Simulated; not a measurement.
**ScIn2N3: one candidate of a structure search**

Where does this trial cell of ScIn2N3 go when cell and atoms are let free?

Program: an electronic-structure code. Level of theory: DFT PBE, scalar-relativistic, plane waves, PAW. These are calculated values, not measurements.

## 1. The starting structure

The structure is hexagonal, space group P6/mmm (No. 191). Conventional cell: a = 5.512 Å, b = 5.512 Å, c = 3.733 Å, α = 90.00°, β = 90.00°, γ = 120.00°. Around Sc (site symmetry 6/mmm) lie 12 N at 3.33 Å and 12 In at 3.69 Å and 2 Sc at 3.73 Å. In (site symmetry -6m2) is surrounded by 3 N at 1.59 Å. N (site symmetry mmm) is surrounded by 2 In at 1.59 Å.

Structure file:

```cif
data_structure
_symmetry_space_group_name_H-M 'P 1'
_symmetry_Int_Tables_number 1
_cell_length_a 5.5118
_cell_length_b 5.5118
_cell_length_c 3.7326
_cell_angle_alpha 90.000
_cell_angle_beta 90.000
_cell_angle_gamma 120.000
_cell_volume 98.20
loop_
_atom_site_label
_atom_site_type_symbol
_atom_site_fract_x
_atom_site_fract_y
_atom_site_fract_z
_atom_site_occupancy
Sc1 Sc 0.00000 0.00000 0.50000 1
In1 In 0.33333 0.66667 0.00000 1
In2 In 0.66667 0.33333 0.00000 1
N1 N 0.50000 0.00000 0.00000 1
N2 N 0.00000 0.50000 0.00000 1
N3 N 0.50000 0.50000 0.00000 1
```

Recipe of the guess: random cell by space group and Wyckoff sites (P6/mmm, No. 191). Its size is a rough estimate.

## 2. The guess as it stands, on a coarse mesh

input.yaml

```yaml
crystal:
  lattice:
    - [5.5117893, 0.0, 0.0]
    - [-2.75589465, 4.77334955, 0.0]
    - [0.0, 0.0, 3.73260684]
  atoms:
    - { symbol: Sc, position: [0.0, 0.0, 0.5] }
    - { symbol: In, position: [0.33333333, 0.66666667, 0.0] }
    - { symbol: In, position: [0.66666667, 0.33333333, 0.0] }
    - { symbol: "N", position: [0.5, 0.0, 0.0] }
    - { symbol: "N", position: [0.0, 0.5, 0.0] }
    - { symbol: "N", position: [0.5, 0.5, 0.0] }
basis:
  ecutwfc: 420
kpoints:
  mp_grid: { grid: [6, 6, 6] }
hamiltonian:
  xc: pbe
scf:
  occupations: { method: gaussian, width: 0.1 }
  lower_state_search: "off"
output:
  forces: true
  stress: true
  eigenvalues: true
```

Command:

```
$ dft run input.yaml --threads 1 --pin off --max-ram 2560MiB --backend cpu --events-out ev --progress --plain --runs-dir out
```

What it wrote, cut to the lines that bear on the results:

```text
Warning: RAYON_NUM_THREADS=1 ignored (pool sized by the plan → 1); use --threads N
[...]
Pseudopotentials: kind: paw
Pseudopotential: Sc, paw, valence charge 11, recommended cutoff 420 eV (normal), Sc.paw
Pseudopotential: In, paw, valence charge 13, recommended cutoff 420 eV (normal), In.paw
Pseudopotential: N, paw, valence charge 5, recommended cutoff 420 eV (normal), N.paw
Functional definition: PBE
[...]
Crystal: 6 atoms, lattice volume = 98.204 Å³
Basis set: ecut = 420 eV, 1927 PW (Γ), exchange–correlation on 80×80×50 points (8 copies of the dense FFT grid, shifted against one another)
Bands: 32, of which v1, the nominal top of the filled ones, is band 26 counted from 1 (25 counted from 0)
Symmetry: 24 space group operations
[...]
SCF converged after 10 iterations
Free energy (F): -14454.196403 eV
[...]
E sigma→0 (E₀):  -14454.176944 eV
Entropy (-TS):   -0.038917 eV (-6.486 meV/atom)
Fermi energy:    10.234246 eV
[...]
--- Forces (eV/Å), atoms counted from 1 ---
  atom   1  Sc     0.00000000    -0.00000000     0.00000000
  atom   2  In     0.00000000     0.00000000     0.00000000
  atom   3  In     0.00000000    -0.00000000     0.00000000
  atom   4  N      0.00000000     0.00000000     0.00000000
  atom   5  N      0.00000000    -0.00000000     0.00000000
  atom   6  N      0.00000000     0.00000000     0.00000000
[...]
--- Stress (GPa, compression-positive) ---
      178.568122       0.000000       0.000000
        0.000000     178.568122       0.000000
        0.000000       0.000000      -6.415600
  P = ⅓ Tr σ = 116.9069 GPa (1169.069 kbar)
--- Band table (eV; the first three rows and the last of 28) ---
[...]
```

Wall time 10 s (1 thread of AMD EPYC (Zen 3), shared host); peak memory 0.42 GiB.

Read-out: pressure 116.9 GPa, largest force 0.00 eV/Å, gap on this mesh none (metal). A cheap, loose relaxation comes first.

## 3. Spin check on a coarse mesh

Edit input.yaml of step 2 so:

```diff
@@ -9,5 +9,5 @@
     - { symbol: In, position: [0.66666667, 0.33333333, 0.0] }
-    - { symbol: "N", position: [0.5, 0.0, 0.0] }
-    - { symbol: "N", position: [0.0, 0.5, 0.0] }
-    - { symbol: "N", position: [0.5, 0.5, 0.0] }
+    - { symbol: "N", position: [0.5, 0.0, 0.0], spin: 1.0 }
+    - { symbol: "N", position: [0.0, 0.5, 0.0], spin: 1.0 }
+    - { symbol: "N", position: [0.5, 0.5, 0.0], spin: 1.0 }
 basis:
@@ -25 +25,4 @@
   eigenvalues: true
+  populations: true
+magnetization:
+  spin_polarized: true
```

Command:

```
$ dft run input.yaml --threads 1 --pin off --max-ram 2560MiB --backend cpu --events-out ev --progress --plain --runs-dir out
```

What it wrote, cut to the lines that bear on the results:

```text
[...]
SCF converged after 24 iterations
Magnetization: 1.1696 μB (26.5848 up, 25.4152 down)
Absolute magnetization: 1.2632 μB (∫|ρ↑−ρ↓|, with the PAW one-centre terms)
Spin contamination: 0.0298 ħ² per cell (⟨S²⟩ above its minimum at these occupations)
[...]
        0.000000       0.000000      -4.402351
  P = ⅓ Tr σ = 116.8611 GPa (1168.611 kbar)
--- Band table (eV; the first three rows and the last of 56) ---
[...]
--- Löwdin populations: 6 sites ---
  site symbol       q [e]    m [muB]
     0     Sc      9.9832     1.1430
     1     In     11.9756     0.0169
     2     In     11.9756     0.0169
     3      N      5.9239    -0.0094
     4      N      5.9239    -0.0094
     5      N      5.9239    -0.0094
  spilling = 0.005651 (of n_electrons = 52.000000)
```

It took 49 s on 1 thread of AMD EPYC (Zen 3), shared host; peak memory 0.48 GiB.

By site:

```tsv
atom	moment in the atom's sphere (μB)	Löwdin electrons
Sc1	0.91	9.98
In2	0.00	11.98
In3	0.00	11.98
N4	-0.01	5.92
N5	-0.01	5.92
N6	-0.01	5.92
```

The Löwdin counts miss 0.29 of the 52 electrons, which the atomic orbitals do not span, so they are no charges.

The workflow keeps spin only above 0.25 μB on a site, so spin is kept from here on.

(Continued in part 2 of 4.)
